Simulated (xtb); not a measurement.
**GFN2-xTB run of CH6BNSi2 (SMILES [SiH3][SiH2]B1C=N1)**

Aim: a structure relaxation of CH6BNSi2. 

Program for the calculation: xtb 6.7.1.

1 further run of the same task is left out (set aside as unsound or not needed).

## (1) Starting point

CH6BNSi2 has 11 atoms, charge 0, and is taken as a singlet. SMILES: `[SiH3][SiH2]B1C=N1`. All atoms were displaced at random from a relaxed shape. The run starts from this shape.

Bond lengths: Si1–Si2 2.285 Å, Si2–B3 1.898 Å, B3–C4 1.584 Å, B3–N5 1.539 Å, C4–N5 1.242 Å, Si1–H6 1.546 Å, Si1–H7 1.641 Å, Si1–H8 1.420 Å, Si2–H9 1.450 Å, Si2–H10 1.529 Å, C4–H11 0.995 Å. Some angles: Si1–Si2–B3 108.9°, Si2–B3–C4 157.1°, Si2–B3–N5 156.0°, C4–B3–N5 46.9°, B3–C4–N5 64.7°, B3–N5–C4 68.5°, Si1–Si2–H9 109.3°, Si1–Si2–H10 109.9°, B3–Si2–H9 115.0°, B3–Si2–H10 106.9°.

## (2) A geometry optimisation at GFN2-xTB

File input.inp:

```
$opt
   engine=lbfgs
$end
```

File coord:

```
$coord
     -1.936515743472     -0.337089346111      3.210984836442  si
      1.415064716642      1.190735328388      0.956787234159  si
      1.026896073383      0.247761992200     -2.482514312660  b
      1.285240531880     -1.479145329528     -4.912815492496  c
      0.226748237694      0.588120564506     -5.257652715718  n
     -1.970322943841      0.510906355054      6.007477144708  h
     -4.665204678386      0.617902648230      2.091303210340  h
     -2.177607002451     -3.009842387736      3.232471022479  h
      3.750615028590      0.364981703710      2.130099287678  h
      1.419505573035      4.079011634527      1.038347813698  h
      1.576995348261     -3.046805430734     -5.909967276677  h
$end
```

The run is started by

```console
$ xtb coord -I input.inp --chrg 0 --uhf 0 --opt normal -P 1 | tee run.log
```

The program printed:

```text
* xtb version 6.7.1
[...]
          :  # basis functions                  38          :
[...]
          :  # electrons                        26          :
[...]
          :  Hamiltonian                  GFN2-xTB          :
[...]
          :  net charge                          0          :
          :  unpaired electrons                  0          :
[...]
   *** convergence criteria satisfied after 15 iterations ***
[...]
   *** GEOMETRY OPTIMIZATION CONVERGED AFTER 13 CYCLES ***
[...]
   *** convergence criteria satisfied after 3 iterations ***
[...]
         ::                     SUMMARY                     ::
         :::::::::::::::::::::::::::::::::::::::::::::::::::::
         :: total energy             -12.704406165343 Eh    ::
         :: gradient norm              0.000746553307 Eh/a0 ::
         :: HOMO-LUMO gap              2.646413804266 eV    ::
         ::.................................................::
         :: SCC energy               -12.860408052991 Eh    ::
         :: -> isotropic ES            0.040436665498 Eh    ::
         :: -> anisotropic ES          0.002251313146 Eh    ::
         :: -> anisotropic XC          0.015891922600 Eh    ::
         :: -> dispersion             -0.007032434664 Eh    ::
         :: repulsion energy           0.156001887648 Eh    ::
         :: add. restraining           0.000000000000 Eh    ::
         :: total charge              -0.000000000000 e     ::
         :::::::::::::::::::::::::::::::::::::::::::::::::::::
[...]
        13        2.0000           -0.3622482              -9.8573 (HOMO)
        14                         -0.2649943              -7.2109 (LUMO)
[...]
     #   Z          covCN         q      C6AA      α(0)
     1  14 si       3.693     0.357   100.794    19.230
     2  14 si       3.713     0.311   101.891    19.328
     3   5 b        2.689     0.182    18.730     7.267
     4   6 c        2.743     0.014    27.671     8.613
     5   7 n        1.749    -0.284    28.167     7.856
     6   1 h        0.918    -0.114     6.067     3.852
     7   1 h        0.918    -0.122     6.413     3.961
     8   1 h        0.917    -0.127     6.627     4.026
     9   1 h        0.914    -0.136     7.021     4.145
    10   1 h        0.915    -0.124     6.469     3.978
    11   1 h        0.927     0.042     2.416     2.431
[...]
     #   Z sym  total        # sym  WBO       # sym  WBO       # sym  WBO
 ---------------------------------------------------------------------------
     1  14 si   3.650 --     7 h    0.900     6 h    0.900     8 h    0.899
                             2 si   0.839
     2  14 si   3.658 --     3 b    0.928    10 h    0.891     9 h    0.888
                             1 si   0.839
     3   5 b    3.315 --     5 n    1.134     4 c    1.098     2 si   0.928
     4   6 c    3.826 --     5 n    1.751     3 b    1.098    11 h    0.963
     5   7 n    2.922 --     4 c    1.751     3 b    1.134
     6   1 h    0.987 --     1 si   0.900
     7   1 h    0.985 --     1 si   0.900
     8   1 h    0.984 --     1 si   0.899
     9   1 h    0.981 --     2 si   0.888
    10   1 h    0.984 --     2 si   0.891
    11   1 h    0.998 --     4 c    0.963
[...]
molecular dipole:
                 x           y           z       tot (Debye)
 q only:        0.315      -0.276       0.303
   full:        0.384      -0.590      -0.017       1.790
molecular quadrupole (traceless):
[...]
          | TOTAL ENERGY              -12.704406165343 Eh   |
          | GRADIENT NORM               0.000746553307 Eh/α |
          | HOMO-LUMO GAP               2.646413804266 eV   |
           -------------------------------------------------
[...]
```

Standard error:

```text
normal termination of xtb
```

It took 0.36 s on 1 thread of Intel Xeon at 2.50GHz (Skylake/Cascade Lake), shared host.

The path in brief:

```tsv
step	energy from the first frame kept (eV)
0	0.0000
1	-0.6785
2	-0.6904
3	-0.7943
4	-0.7959
5	-0.8025
6	-0.8038
7	-0.8053
8	-0.8060
9	-0.8061
10	-0.8063
11	-0.8064
12	-0.8065
13	-0.8066
14	-0.8066
```

After the run. Bond lengths: Si1–Si2 2.321 Å, Si2–B3 1.931 Å, B3–C4 1.465 Å, B3–N5 1.453 Å, C4–N5 1.295 Å, Si1–H6 1.464 Å, Si1–H7 1.466 Å, Si1–H8 1.467 Å, Si2–H9 1.478 Å, Si2–H10 1.475 Å, C4–H11 1.070 Å. Some angles: Si1–Si2–B3 111.2°, Si2–B3–C4 158.5°, Si2–B3–N5 148.3°, C4–B3–N5 52.7°, B3–C4–N5 63.2°, B3–N5–C4 64.1°, Si1–Si2–H9 108.7°, Si1–Si2–H10 108.9°, B3–Si2–H9 111.0°, B3–Si2–H10 113.8°.

## (3) Summary of results

Level: GFN2-xTB.

```
                      quantity          value
       total energy at the end   -12.70441 Eh
                 dipole moment         1.79 D
                   HOMO energy       -9.86 eV
                   LUMO energy       -7.21 eV
                 HOMO–LUMO gap        2.65 eV
             dispersion energy  -18.46 kJ/mol
mean polarisability (D4 model)     84.7 bohr³
```

In words: At the final geometry: Bond lengths: Si1–Si2 2.321 Å, Si2–B3 1.931 Å, B3–C4 1.465 Å, B3–N5 1.453 Å, C4–N5 1.295 Å, Si1–H6 1.464 Å, Si1–H7 1.466 Å, Si1–H8 1.467 Å, Si2–H9 1.478 Å, Si2–H10 1.475 Å, C4–H11 1.070 Å. Some angles: Si1–Si2–B3 111.2°, Si2–B3–C4 158.5°, Si2–B3–N5 148.3°, C4–B3–N5 52.7°, B3–C4–N5 63.2°, B3–N5–C4 64.1°, Si1–Si2–H9 108.7°, Si1–Si2–H10 108.9°, B3–Si2–H9 111.0°, B3–Si2–H10 113.8°. 
